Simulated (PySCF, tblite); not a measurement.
# C4H11O3S2−, an ion with solvent molecules: infrared bands, interaction energy, NMR shifts and core binding energies, part 3 of 4

tblite 0.8.0 and PySCF 2.14.0. Atoms count from 0, parts from 1. The steps go on from the part before.

## 7. Counterpoise and decomposition: PBE0-D4/def2-SVP

Job settings and geometry (Å):

```
{"job": {"kind": "inter", "xc": "PBE0", "basis": "def2-SVP", "disp": "d4"}, "charge": -1, "multiplicity": 1, "parts": [{"atoms": "0-13", "charge": -1, "multiplicity": 1}, {"atoms": "14-19", "charge": 0, "multiplicity": 1}]}
C     -1.986741     1.174081    -0.133351
S     -1.332582    -0.223458     0.539729
O     -0.616799     0.094931     1.790927
O     -2.335788    -1.274879     0.682028
C      0.004530    -1.174131    -0.446307
S      1.219255    -0.105067    -1.207692
C      1.918865     0.664013     0.283380
H     -1.172493     1.874840    -0.288731
H     -2.444387     0.885823    -1.074323
H      0.482345    -1.871989     0.236235
H     -0.523700    -1.699110    -1.235010
H      2.722746     0.039154     0.666024
H      1.120130     0.753496     1.016381
H      2.302973     1.639923     0.004819
C     -1.525886    -2.528835     3.536550
O     -0.882320    -1.383866     4.033465
H     -2.134774    -2.953332     4.340738
H     -0.790655    -3.286151     3.221810
H     -2.165252    -2.295017     2.682646
H     -0.746009    -0.781097     3.265885
```

With the program's defaults for keys left out, this is: PBE0-D4/def2-SVP interaction energy, counterpoise and uncorrected, gas phase.

Standard output:

```text
part 1, own basis, geometry of the cluster
coarse grid: 13024 points
cycle   1  E = -1063.8678982336  dE =  1.348e+00  |g| = 1.146e+00  |ddm| = 4.145e+00
cycle   2  E = -1063.2896454731  dE =  5.783e-01  |g| = 2.058e+00  |ddm| = 3.868e+00
cycle   3  E = -1064.1219600841  dE = -8.323e-01  |g| = 2.212e-01  |ddm| = 2.828e+00
cycle   4  E = -1064.1335269547  dE = -1.157e-02  |g| = 7.324e-02  |ddm| = 3.455e-01
cycle   5  E = -1064.1348494136  dE = -1.322e-03  |g| = 1.883e-02  |ddm| = 9.901e-02
cycle   6  E = -1064.1349407628  dE = -9.135e-05  |g| = 4.247e-03  |ddm| = 3.019e-02
cycle   7  E = -1064.1349440215  dE = -3.259e-06  |g| = 2.147e-03  |ddm| = 7.062e-03
final grid: 117136 points
cycle   8  E = -1064.2556806156  dE = -1.296e-05  |g| = 1.270e-02  |ddm| = 3.470e-02
cycle   9  E = -1064.2556325583  dE =  4.806e-05  |g| = 1.948e-02  |ddm| = 3.268e-02
cycle  10  E = -1064.2557171979  dE = -8.464e-05  |g| = 2.415e-03  |ddm| = 2.093e-02
cycle  11  E = -1064.2557184002  dE = -1.202e-06  |g| = 2.319e-04  |ddm| = 2.578e-03
cycle  12  E = -1064.2557184110  dE = -1.077e-08  |g| = 1.351e-04  |ddm| = 4.255e-04
cycle  13  E = -1064.2557184145  dE = -3.568e-09  |g| = 4.244e-05  |ddm| = 1.789e-04
cycle  14  E = -1064.2557184149  dE = -3.504e-10  |g| = 8.775e-06  |ddm| = 4.626e-05
converged SCF energy = -1064.2557184149

part 2, own basis, geometry of the cluster
coarse grid: 4656 points
cycle   1  E = -115.4129165508  dE =  5.596e-02  |g| = 5.707e-01  |ddm| = 2.144e+00
cycle   2  E = -115.3623858357  dE =  5.053e-02  |g| = 7.776e-01  |ddm| = 1.029e+00
cycle   3  E = -115.4751652025  dE = -1.128e-01  |g| = 4.000e-02  |ddm| = 6.173e-01
cycle   4  E = -115.4754427841  dE = -2.776e-04  |g| = 1.579e-02  |ddm| = 3.661e-02
cycle   5  E = -115.4755013784  dE = -5.859e-05  |g| = 3.698e-03  |ddm| = 1.534e-02
cycle   6  E = -115.4755044467  dE = -3.068e-06  |g| = 2.009e-04  |ddm| = 2.898e-03
final grid: 43904 points
cycle   7  E = -115.4965474109  dE = -9.903e-06  |g| = 6.713e-03  |ddm| = 1.313e-02
cycle   8  E = -115.4965414383  dE =  5.973e-06  |g| = 8.778e-03  |ddm| = 1.019e-02
cycle   9  E = -115.4965567374  dE = -1.530e-05  |g| = 5.823e-04  |ddm| = 5.816e-03
cycle  10  E = -115.4965568110  dE = -7.360e-08  |g| = 6.805e-05  |ddm| = 5.300e-04
cycle  11  E = -115.4965568119  dE = -9.370e-10  |g| = 8.671e-06  |ddm| = 5.256e-05
converged SCF energy = -115.4965568119

part 1, own basis, relaxed alone
coarse grid: 13024 points
cycle   1  E = -1063.8713072796  dE =  1.344e+00  |g| = 1.139e+00  |ddm| = 4.146e+00
cycle   2  E = -1063.3130772579  dE =  5.582e-01  |g| = 2.032e+00  |ddm| = 3.770e+00
cycle   3  E = -1064.1219629211  dE = -8.089e-01  |g| = 2.205e-01  |ddm| = 2.740e+00
cycle   4  E = -1064.1334570514  dE = -1.149e-02  |g| = 7.254e-02  |ddm| = 3.406e-01
cycle   5  E = -1064.1347284459  dE = -1.271e-03  |g| = 2.042e-02  |ddm| = 9.751e-02
cycle   6  E = -1064.1348263209  dE = -9.787e-05  |g| = 6.191e-03  |ddm| = 3.098e-02
cycle   7  E = -1064.1348330427  dE = -6.722e-06  |g| = 2.413e-03  |ddm| = 8.595e-03
final grid: 117136 points
cycle   8  E = -1064.2554977626  dE = -1.078e-05  |g| = 1.345e-02  |ddm| = 3.569e-02
cycle   9  E = -1064.2554428012  dE =  5.496e-05  |g| = 2.074e-02  |ddm| = 3.561e-02
cycle  10  E = -1064.2555388441  dE = -9.604e-05  |g| = 2.494e-03  |ddm| = 2.268e-02
cycle  11  E = -1064.2555401227  dE = -1.279e-06  |g| = 2.480e-04  |ddm| = 2.648e-03
cycle  12  E = -1064.2555401350  dE = -1.236e-08  |g| = 1.417e-04  |ddm| = 4.591e-04
cycle  13  E = -1064.2555401391  dE = -4.026e-09  |g| = 4.380e-05  |ddm| = 1.900e-04
cycle  14  E = -1064.2555401394  dE = -3.779e-10  |g| = 9.364e-06  |ddm| = 4.790e-05
converged SCF energy = -1064.2555401394

part 2, own basis, relaxed alone
coarse grid: 4656 points
cycle   1  E = -115.4147893588  dE =  6.762e-02  |g| = 5.715e-01  |ddm| = 2.151e+00
cycle   2  E = -115.3671949663  dE =  4.759e-02  |g| = 7.681e-01  |ddm| = 1.016e+00
cycle   3  E = -115.4765108176  dE = -1.093e-01  |g| = 4.009e-02  |ddm| = 6.058e-01
cycle   4  E = -115.4767906393  dE = -2.798e-04  |g| = 1.594e-02  |ddm| = 3.703e-02
cycle   5  E = -115.4768506230  dE = -5.998e-05  |g| = 3.534e-03  |ddm| = 1.533e-02
cycle   6  E = -115.4768534046  dE = -2.782e-06  |g| = 1.853e-04  |ddm| = 2.734e-03
final grid: 43904 points
cycle   7  E = -115.4981251064  dE = -9.521e-06  |g| = 6.452e-03  |ddm| = 1.298e-02
cycle   8  E = -115.4981198729  dE =  5.234e-06  |g| = 8.358e-03  |ddm| = 9.836e-03
cycle   9  E = -115.4981338464  dE = -1.397e-05  |g| = 5.546e-04  |ddm| = 5.539e-03
cycle  10  E = -115.4981339126  dE = -6.622e-08  |g| = 7.310e-05  |ddm| = 5.092e-04
cycle  11  E = -115.4981339136  dE = -1.046e-09  |g| = 8.903e-06  |ddm| = 5.635e-05
cycle  12  E = -115.4981339136  dE = -1.603e-11  |g| = 1.102e-06  |ddm| = 9.776e-06
converged SCF energy = -115.4981339136

cluster
final grid: 161040 points
cycle   1  E = -1179.7805968117  dE = -2.118e-02  |g| = 4.688e-02  |ddm| = 8.050e-01
cycle   2  E = -1179.7807136318  dE = -1.168e-04  |g| = 5.043e-02  |ddm| = 1.347e-01
cycle   3  E = -1179.7812107270  dE = -4.971e-04  |g| = 1.508e-02  |ddm| = 6.562e-02
cycle   4  E = -1179.7812508221  dE = -4.010e-05  |g| = 4.797e-03  |ddm| = 1.830e-02
cycle   5  E = -1179.7812553847  dE = -4.563e-06  |g| = 1.561e-03  |ddm| = 6.872e-03
cycle   6  E = -1179.7812558557  dE = -4.709e-07  |g| = 4.309e-04  |ddm| = 1.646e-03
cycle   7  E = -1179.7812558945  dE = -3.889e-08  |g| = 6.996e-05  |ddm| = 4.536e-04
cycle   8  E = -1179.7812558955  dE = -9.863e-10  |g| = 3.029e-05  |ddm| = 1.138e-04
converged SCF energy = -1179.7812558955

part 1 in the basis of the cluster
final grid: 161040 points
cycle   1  E = -1064.2628970163  dE = -7.180e-03  |g| = 2.186e-02  |ddm| = 5.378e-01
cycle   2  E = -1064.2629314656  dE = -3.445e-05  |g| = 2.589e-02  |ddm| = 7.018e-02
cycle   3  E = -1064.2630596718  dE = -1.282e-04  |g| = 6.091e-03  |ddm| = 3.420e-02
cycle   4  E = -1064.2630661260  dE = -6.454e-06  |g| = 2.412e-03  |ddm| = 8.340e-03
cycle   5  E = -1064.2630675919  dE = -1.466e-06  |g| = 4.038e-04  |ddm| = 3.548e-03
cycle   6  E = -1064.2630676275  dE = -3.562e-08  |g| = 1.511e-04  |ddm| = 6.620e-04
cycle   7  E = -1064.2630676323  dE = -4.764e-09  |g| = 3.904e-05  |ddm| = 1.982e-04
cycle   8  E = -1064.2630676326  dE = -3.256e-10  |g| = 1.448e-05  |ddm| = 6.417e-05
converged SCF energy = -1064.2630676326

part 2 in the basis of the cluster
final grid: 161040 points
cycle   1  E = -115.4976155482  dE = -1.055e-03  |g| = 4.269e-03  |ddm| = 2.083e-01
cycle   2  E = -115.4976182667  dE = -2.719e-06  |g| = 4.479e-03  |ddm| = 1.200e-02
cycle   3  E = -115.4976218397  dE = -3.573e-06  |g| = 7.923e-04  |ddm| = 3.596e-03
cycle   4  E = -115.4976219535  dE = -1.138e-07  |g| = 1.666e-04  |ddm| = 6.922e-04
cycle   5  E = -115.4976219602  dE = -6.701e-09  |g| = 3.311e-05  |ddm| = 1.616e-04
cycle   6  E = -115.4976219604  dE = -2.439e-10  |g| = 2.153e-06  |ddm| = 2.564e-05
converged SCF energy = -115.4976219604

Interaction energy (kcal/mol)
  counterpoise      -14.899
  uncorrected       -20.178
  dispersion part    -1.994
  deformation         0.879
  binding           -14.020

Decomposition of the uncorrected value (kcal/mol)
  electrostatic     -18.453
  Pauli              13.975
  orbital           -13.706
  dispersion         -1.994

Charge of each part in the cluster: -0.947 -0.053
```

Wall time 47 s (1 thread of Intel Xeon 6975P-C, shared host); peak memory 0.71 GiB.

Counterpoise interaction energy: -14.90 kcal/mol.

## 8. Interaction energy: TPSSh-D3(BJ)/6-31+G*

The job, as its differences from that of step 7:

```diff
@@ -1,2 +1,2 @@
-{"job": {"kind": "inter", "xc": "PBE0", "basis": "def2-SVP", "disp": "d4"}, "charge": -1, "multiplicity": 1, "parts": [{"atoms": "0-13", "charge": -1, "multiplicity": 1}, {"atoms": "14-19", "charge": 0, "multiplicity": 1}]}
+{"job": {"kind": "inter", "xc": "TPSSh", "basis": "6-31+G*", "disp": "d3bj", "grid": 3}, "charge": -1, "multiplicity": 1, "parts": [{"atoms": "0-13", "charge": -1, "multiplicity": 1}, {"atoms": "14-19", "charge": 0, "multiplicity": 1}]}
 C     -1.986741     1.174081    -0.133351
```

Method: TPSSh-D3(BJ)/6-31+G* interaction energy, counterpoise and uncorrected, gas phase.

Standard output:

```text
part 1, own basis, geometry of the cluster
coarse grid: 55840 points
cycle   1  E = -1065.0192587430  dE =  1.310e+00  |g| = 1.180e+00  |ddm| = 4.552e+00
cycle   2  E = -1063.5767106783  dE =  1.443e+00  |g| = 2.756e+00  |ddm| = 2.752e+01
cycle   3  E = -1065.2787142971  dE = -1.702e+00  |g| = 3.602e-01  |ddm| = 2.582e+01
cycle   4  E = -1065.3085100656  dE = -2.980e-02  |g| = 1.759e-01  |ddm| = 1.300e+00
cycle   5  E = -1065.3157590410  dE = -7.249e-03  |g| = 6.050e-02  |ddm| = 5.965e-01
cycle   6  E = -1065.3167784903  dE = -1.019e-03  |g| = 1.739e-02  |ddm| = 2.598e-01
cycle   7  E = -1065.3168488470  dE = -7.036e-05  |g| = 5.997e-03  |ddm| = 4.997e-02
cycle   8  E = -1065.3168563307  dE = -7.484e-06  |g| = 2.382e-03  |ddm| = 1.601e-02
final grid: 176936 points
cycle   9  E = -1065.3169751152  dE =  4.642e-06  |g| = 5.356e-03  |ddm| = 2.359e-02
cycle  10  E = -1065.3169484406  dE =  2.667e-05  |g| = 1.259e-02  |ddm| = 3.403e-02
cycle  11  E = -1065.3169811408  dE = -3.270e-05  |g| = 5.714e-04  |ddm| = 2.368e-02
cycle  12  E = -1065.3169812269  dE = -8.606e-08  |g| = 1.031e-04  |ddm| = 1.811e-03
cycle  13  E = -1065.3169812297  dE = -2.834e-09  |g| = 2.498e-05  |ddm| = 3.579e-04
cycle  14  E = -1065.3169812299  dE = -1.685e-10  |g| = 3.072e-06  |ddm| = 7.802e-05
converged SCF energy = -1065.3169812299

part 2, own basis, geometry of the cluster
coarse grid: 20248 points
cycle   1  E = -115.6503758369  dE =  6.243e-02  |g| = 5.893e-01  |ddm| = 1.849e+00
cycle   2  E = -115.5090932590  dE =  1.413e-01  |g| = 1.028e+00  |ddm| = 1.322e+00
cycle   3  E = -115.7196576190  dE = -2.106e-01  |g| = 5.958e-02  |ddm| = 8.803e-01
cycle   4  E = -115.7202650928  dE = -6.075e-04  |g| = 2.522e-02  |ddm| = 5.776e-02
cycle   5  E = -115.7204194198  dE = -1.543e-04  |g| = 5.887e-03  |ddm| = 2.409e-02
cycle   6  E = -115.7204273350  dE = -7.915e-06  |g| = 2.915e-04  |ddm| = 4.298e-03
final grid: 67432 points
cycle   7  E = -115.7205051353  dE = -2.163e-08  |g| = 2.171e-04  |ddm| = 7.078e-04
cycle   8  E = -115.7205051281  dE =  7.209e-09  |g| = 3.037e-04  |ddm| = 4.176e-04
cycle   9  E = -115.7205051454  dE = -1.728e-08  |g| = 4.741e-05  |ddm| = 2.359e-04
cycle  10  E = -115.7205051458  dE = -4.669e-10  |g| = 1.715e-06  |ddm| = 4.106e-05
converged SCF energy = -115.7205051458

part 1, own basis, relaxed alone
coarse grid: 55840 points
cycle   1  E = -1065.0223375998  dE =  1.307e+00  |g| = 1.175e+00  |ddm| = 4.566e+00
cycle   2  E = -1063.7745940581  dE =  1.248e+00  |g| = 2.627e+00  |ddm| = 2.380e+01
cycle   3  E = -1065.2822951613  dE = -1.508e+00  |g| = 3.445e-01  |ddm| = 2.202e+01
cycle   4  E = -1065.3098003047  dE = -2.751e-02  |g| = 1.583e-01  |ddm| = 1.137e+00
cycle   5  E = -1065.3154550946  dE = -5.655e-03  |g| = 5.996e-02  |ddm| = 5.175e-01
cycle   6  E = -1065.3163567813  dE = -9.017e-04  |g| = 1.772e-02  |ddm| = 2.258e-01
cycle   7  E = -1065.3164221659  dE = -6.538e-05  |g| = 5.652e-03  |ddm| = 4.563e-02
cycle   8  E = -1065.3164290565  dE = -6.891e-06  |g| = 2.085e-03  |ddm| = 1.640e-02
final grid: 176936 points
cycle   9  E = -1065.3164954339  dE =  3.315e-06  |g| = 4.381e-03  |ddm| = 1.849e-02
cycle  10  E = -1065.3164780781  dE =  1.736e-05  |g| = 9.799e-03  |ddm| = 2.998e-02
cycle  11  E = -1065.3164998880  dE = -2.181e-05  |g| = 6.270e-04  |ddm| = 2.010e-02
cycle  12  E = -1065.3164999804  dE = -9.242e-08  |g| = 1.084e-04  |ddm| = 1.621e-03
cycle  13  E = -1065.3164999835  dE = -3.112e-09  |g| = 2.293e-05  |ddm| = 3.875e-04
cycle  14  E = -1065.3164999836  dE = -1.342e-10  |g| = 2.188e-06  |ddm| = 5.375e-05
converged SCF energy = -1065.3164999836

part 2, own basis, relaxed alone
coarse grid: 20248 points
cycle   1  E = -115.6522064153  dE =  7.295e-02  |g| = 5.908e-01  |ddm| = 1.851e+00
cycle   2  E = -115.5155600500  dE =  1.366e-01  |g| = 1.019e+00  |ddm| = 1.281e+00
cycle   3  E = -115.7212182133  dE = -2.057e-01  |g| = 5.970e-02  |ddm| = 8.477e-01
cycle   4  E = -115.7218309561  dE = -6.127e-04  |g| = 2.521e-02  |ddm| = 5.833e-02
cycle   5  E = -115.7219857549  dE = -1.548e-04  |g| = 5.706e-03  |ddm| = 2.401e-02
cycle   6  E = -115.7219931636  dE = -7.409e-06  |g| = 2.773e-04  |ddm| = 4.103e-03
final grid: 67432 points
cycle   7  E = -115.7220500294  dE = -1.541e-08  |g| = 2.422e-04  |ddm| = 6.382e-04
cycle   8  E = -115.7220500170  dE =  1.241e-08  |g| = 3.617e-04  |ddm| = 4.669e-04
cycle   9  E = -115.7220500415  dE = -2.454e-08  |g| = 3.999e-05  |ddm| = 2.679e-04
cycle  10  E = -115.7220500419  dE = -3.435e-10  |g| = 2.423e-06  |ddm| = 3.644e-05
converged SCF energy = -115.7220500419

cluster
final grid: 244368 points
cycle   1  E = -1181.0579773559  dE = -1.648e-02  |g| = 4.557e-02  |ddm| = 2.709e+00
cycle   2  E = -1181.0577249353  dE =  2.524e-04  |g| = 6.109e-02  |ddm| = 3.013e-01
cycle   3  E = -1181.0584870137  dE = -7.621e-04  |g| = 2.214e-02  |ddm| = 1.712e-01
cycle   4  E = -1181.0585817144  dE = -9.470e-05  |g| = 4.543e-03  |ddm| = 5.785e-02
cycle   5  E = -1181.0585865613  dE = -4.847e-06  |g| = 1.297e-03  |ddm| = 1.823e-02
cycle   6  E = -1181.0585868689  dE = -3.076e-07  |g| = 7.399e-04  |ddm| = 6.626e-03
cycle   7  E = -1181.0585870042  dE = -1.354e-07  |g| = 1.301e-04  |ddm| = 2.585e-03
cycle   8  E = -1181.0585870084  dE = -4.133e-09  |g| = 4.193e-05  |ddm| = 4.826e-04
cycle   9  E = -1181.0585870088  dE = -4.152e-10  |g| = 1.234e-05  |ddm| = 9.502e-05
converged SCF energy = -1181.0585870088

part 1 in the basis of the cluster
final grid: 244368 points
cycle   1  E = -1065.3181896785  dE = -1.215e-03  |g| = 3.434e-03  |ddm| = 2.579e+00
cycle   2  E = -1065.3181882554  dE =  1.423e-06  |g| = 4.654e-03  |ddm| = 9.075e-02
cycle   3  E = -1065.3181927736  dE = -4.518e-06  |g| = 1.288e-03  |ddm| = 2.175e-02
cycle   4  E = -1065.3181930842  dE = -3.107e-07  |g| = 3.967e-04  |ddm| = 3.834e-03
cycle   5  E = -1065.3181931198  dE = -3.556e-08  |g| = 1.336e-04  |ddm| = 2.409e-03
cycle   6  E = -1065.3181931240  dE = -4.191e-09  |g| = 4.433e-05  |ddm| = 5.422e-04
cycle   7  E = -1065.3181931244  dE = -4.361e-10  |g| = 1.217e-05  |ddm| = 1.295e-04
converged SCF energy = -1065.3181931244

part 2 in the basis of the cluster
final grid: 244368 points
cycle   1  E = -115.7218634420  dE = -1.362e-03  |g| = 3.654e-03  |ddm| = 8.490e-01
cycle   2  E = -115.7218652354  dE = -1.793e-06  |g| = 3.535e-03  |ddm| = 2.267e-02
cycle   3  E = -115.7218673310  dE = -2.096e-06  |g| = 1.341e-03  |ddm| = 5.250e-03
cycle   4  E = -115.7218676648  dE = -3.339e-07  |g| = 1.590e-04  |ddm| = 1.207e-03
cycle   5  E = -115.7218676703  dE = -5.470e-09  |g| = 2.880e-05  |ddm| = 3.731e-04
cycle   6  E = -115.7218676705  dE = -1.866e-10  |g| = 7.335e-06  |ddm| = 3.547e-05
converged SCF energy = -115.7218676705

Interaction energy (kcal/mol)
  counterpoise      -14.210
  uncorrected       -15.831
  dispersion part    -2.584
  deformation         0.679
  binding           -13.531

Decomposition of the uncorrected value (kcal/mol)
  electrostatic     -21.781
  Pauli              19.258
  orbital           -10.724
  dispersion         -2.584

Charge of each part in the cluster: -0.946 -0.054
```

It took 2 min on 1 thread of Intel Xeon 6975P-C, shared host; peak memory 0.72 GiB.

In short: -14.21 kcal/mol with counterpoise, basis-set superposition error 1.62.

(Continued in part 4 of 4.)
